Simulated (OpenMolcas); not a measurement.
# C2H2FSi (SMILES C#C[SiH]F), step by step

We compute a series of 17 runs (ROHF/cc-pVDZ-DK, CASSCF(3,3)/cc-pVDZ-DK, CASPT2[IPEA 0](3,3)/cc-pVDZ-DK, CASPT2(3,3)/cc-pVDZ-DK, MC-PDFT[ftLSDA](3,3)/cc-pVDZ-DK, CASPT2[IPEA 0.1](3,3)/cc-pVDZ-DK, MC-PDFT[ftrevPBE](3,3)/cc-pVDZ-DK, SC-NEVPT2(3,3)/cc-pVDZ-DK) of C2H2FSi. 

Program for the calculation: OpenMolcas 26.06.

### Step 1. The system as given

The species is C2H2FSi (6 atoms), meant as a doublet with charge 0. SMILES: `C#C[SiH]F`. The shape is that of a PBE0-D4/def2-TZVP optimisation.

Bond lengths: C1–C2 1.209 Å, C2–Si3 1.806 Å, Si3–F4 1.599 Å, C1–H5 1.066 Å, Si3–H6 1.485 Å. Angles: C1–C2–Si3 173.2°, C2–Si3–F4 109.8°, C2–C1–H5 179.1°, C2–Si3–H6 111.2°, F4–Si3–H6 108.3°.

### Step 2. The energy at ROHF/cc-pVDZ-DK (DKH2, RICD fitting) (run 1)

The input, coord.xyz:

```xyz
6

C      0.118100    -0.680000    -1.605700
C      0.120400    -0.213700    -0.490100
Si     0.338300     0.466700     1.168800
F     -0.478000    -0.412300     2.226800
H      0.100300    -1.089200    -2.590300
H     -0.157100     1.864400     1.244300
```

The input, step1.input:

```
&gateway
 coord=coord.xyz
 basis=cc-pVDZ-DK
 group=NoSym
 ricd

&seward
 relativistic=R02E00

&scf
 uhf
 spin=2
 prorbitals=1 2

&rasscf
 fileorb=$Project.UnaOrb
 spin=2
 nactel=1 0 0
 inactive=18
 ras2=1
 outorbitals=Canonical
 orblisting=NoCore
```

On the command line:

```sh
$ export MOLCAS_MEM=1860
$ pymolcas step1.input > step1.log
```

What it wrote, cut to the lines that bear on the results:

```text
--- Start Module: gateway ---
[...]
--- Stop Module: gateway /rc=_RC_ALL_IS_WELL_ ---
[...]
      Basis functions           70
[...]
--- Start Module: scf ---
[...]
       Convergence after  21 Iterations
[...]
::    Total SCF energy                               -465.9509502916
[...]
      Total spin, S                                     0.5363468237
[...]
--- Stop Module: scf /rc=_RC_ALL_IS_WELL_ ---
[...]
--- Start Module: rasscf ---
[...]
      Number of active orbitals                  1
[...]
      Spin quantum number                      0.5
[...]
      Active orbitals                            1
[...]
      Number of CSFs                             1
[...]
      Number of root(s) required                 1
[...]
      Convergence after 12 iterations
[...]
      printout of CI-coefficients larger than  0.05 for root  1
      energy=    -465.948562
      conf/sym  1     Coeff  Weight
             1  u   1.00000 1.00000
      Natural orbitals and occupation numbers for root  1
      sym 1:   1.000000
      ************************************************************************************************************************
      *                                                    Final results                                                     *
[...]
::    RASSCF root number  1 Total energy:   -465.94856221
[...]
      Total electronic charge=   37.000000
      Total            charge=   -0.000000
[...]
      Dipole Moment (debye):
      Origin of the operator (angstrom)=    0.0437   -0.0647    0.6645
                   X=  9.5195E-01               Y=  4.6491E-01               Z= -1.8143E+00           Total=  2.1010E+00
      Quadrupole Moment (debye*angstrom):
[...]
--- Stop Module: rasscf /rc=_RC_ALL_IS_WELL_ ---
[...]
```

It took 7.2 s on 1 thread of Intel Xeon Platinum 8259CL at 2.50GHz (Skylake/Cascade Lake), shared host; peak memory 0.082 GiB.

### Step 3. A single-point energy at CASSCF(3,3)/cc-pVDZ-DK (DKH2, RICD fitting) (run 2)

coord.xyz is that of step 2.

The input, step2.input:

```
* C2H2FSi CASSCF

&GATEWAY
  Coord=coord.xyz
  Basis=cc-pVDZ-DK
  Group=NoSym
  RICD

&SEWARD
  Relativistic=R02E00

&RASSCF
  FileOrb=$CurrDir/step1.RasOrb
  Spin=2
  Nactel=3 0 0
  Inactive=17
  Ras2=3
  OrbListing=NoCore
  OrbAppear=Compact
```

On the command line:

```sh
$ export MOLCAS_MEM=1860
$ pymolcas step2.input > step2.log
```

What it wrote, cut to the lines that bear on the results:

```text
--- Start Module: gateway ---
[...]
--- Stop Module: gateway /rc=_RC_ALL_IS_WELL_ ---
--- Start Module: seward ---
[...]
      Basis functions           70
--- Stop Module: seward /rc=_RC_ALL_IS_WELL_ ---
--- Start Module: rasscf ---
[...]
      Number of active orbitals                  3
[...]
      Spin quantum number                      0.5
[...]
      Active orbitals                            3
[...]
      Number of CSFs                             8
[...]
      Number of root(s) required                 1
[...]
      Convergence after 17 iterations
[...]
      printout of CI-coefficients larger than  0.05 for root  1
      energy=    -465.972329
      conf/sym  111     Coeff  Weight
             1  2u0  -0.98396 0.96818
             8  0u2  -0.17832 0.03180
      Natural orbitals and occupation numbers for root  1
      sym 1:   1.936383   1.000000   0.063617
      ************************************************************************************************************************
      *                                                    Final results                                                     *
[...]
::    RASSCF root number  1 Total energy:   -465.97232909
[...]
      Total electronic charge=   37.000000
      Total            charge=   -0.000000
[...]
      Dipole Moment (debye):
      Origin of the operator (angstrom)=    0.0437   -0.0647    0.6645
                   X=  9.5207E-01               Y=  4.6568E-01               Z= -1.8032E+00           Total=  2.0916E+00
      Quadrupole Moment (debye*angstrom):
[...]
--- Stop Module: rasscf /rc=_RC_ALL_IS_WELL_ ---
[...]
```

It took 4.8 s on 1 thread of Intel Xeon Platinum 8259CL at 2.50GHz (Skylake/Cascade Lake), shared host; peak memory 0.084 GiB.

Runs 3 to 8 aren't shown in full; the table further down has their settings and results.

### Step 4. The energy at CASPT2(3,3)/cc-pVDZ-DK (DKH2, RICD fitting, ipea shift 0.25 Eh, pt2 variant SS) (run 9)

coord.xyz is that of step 3.

The input, step9.input:

```
* C2H2FSi CASPT2

&gateway
  coord
  coord.xyz
  basis
  cc-pVDZ-DK
  group
  NoSym
  ricd

&seward
  relativistic
  R02E00

&rasscf
  fileorb
  $CurrDir/step2.RasOrb
  spin
  2
  nactel
  3 0 0
  inactive
  17
  ras2
  3
  orblisting
  NoCore
  orbappear
  Compact

&caspt2
```

On the command line:

```sh
$ export MOLCAS_MEM=1860
$ pymolcas step9.input > step9.log
```

What it wrote, cut to the lines that bear on the results:

```text
--- Start Module: gateway ---
[...]
--- Stop Module: gateway /rc=_RC_ALL_IS_WELL_ ---
[...]
      Basis functions           70
[...]
--- Start Module: rasscf ---
[...]
      Number of active orbitals                  3
[...]
      Spin quantum number                      0.5
[...]
      Active orbitals                            3
[...]
      Number of CSFs                             8
[...]
      Number of root(s) required                 1
[...]
      Convergence after  4 iterations
[...]
      printout of CI-coefficients larger than  0.05 for root  1
      energy=    -465.972329
      conf/sym  111     Coeff  Weight
             1  2u0  -0.98396 0.96818
             8  0u2  -0.17832 0.03180
      Natural orbitals and occupation numbers for root  1
      sym 1:   1.936381   1.000000   0.063619
      ************************************************************************************************************************
      *                                                    Final results                                                     *
[...]
::    RASSCF root number  1 Total energy:   -465.97232910
[...]
      Total electronic charge=   37.000000
      Total            charge=   -0.000000
[...]
      Dipole Moment (debye):
      Origin of the operator (angstrom)=    0.0437   -0.0647    0.6645
                   X=  9.5205E-01               Y=  4.6567E-01               Z= -1.8032E+00           Total=  2.0916E+00
      Quadrupole Moment (debye*angstrom):
[...]
--- Stop Module: rasscf /rc=_RC_ALL_IS_WELL_ ---
[...]
--- Start Module: caspt2 ---
[...]
      E2 (Variational):          -0.4886731296
      Total energy:            -466.4610022246
[...]
      Reference weight:           0.86337
[...]
::    CASPT2 Root  1     Total energy:   -466.46100222
[...]
--- Stop Module: caspt2 /rc=_RC_ALL_IS_WELL_ ---
[...]
```

Run time: 4.8 s. Hardware: 1 thread of Intel Xeon Platinum 8259CL at 2.50GHz (Skylake/Cascade Lake), shared host; peak memory 0.084 GiB.

Runs 10 to 16 aren't shown in full; the table further down has their settings and results.

(Continued in part 2 of 2.)
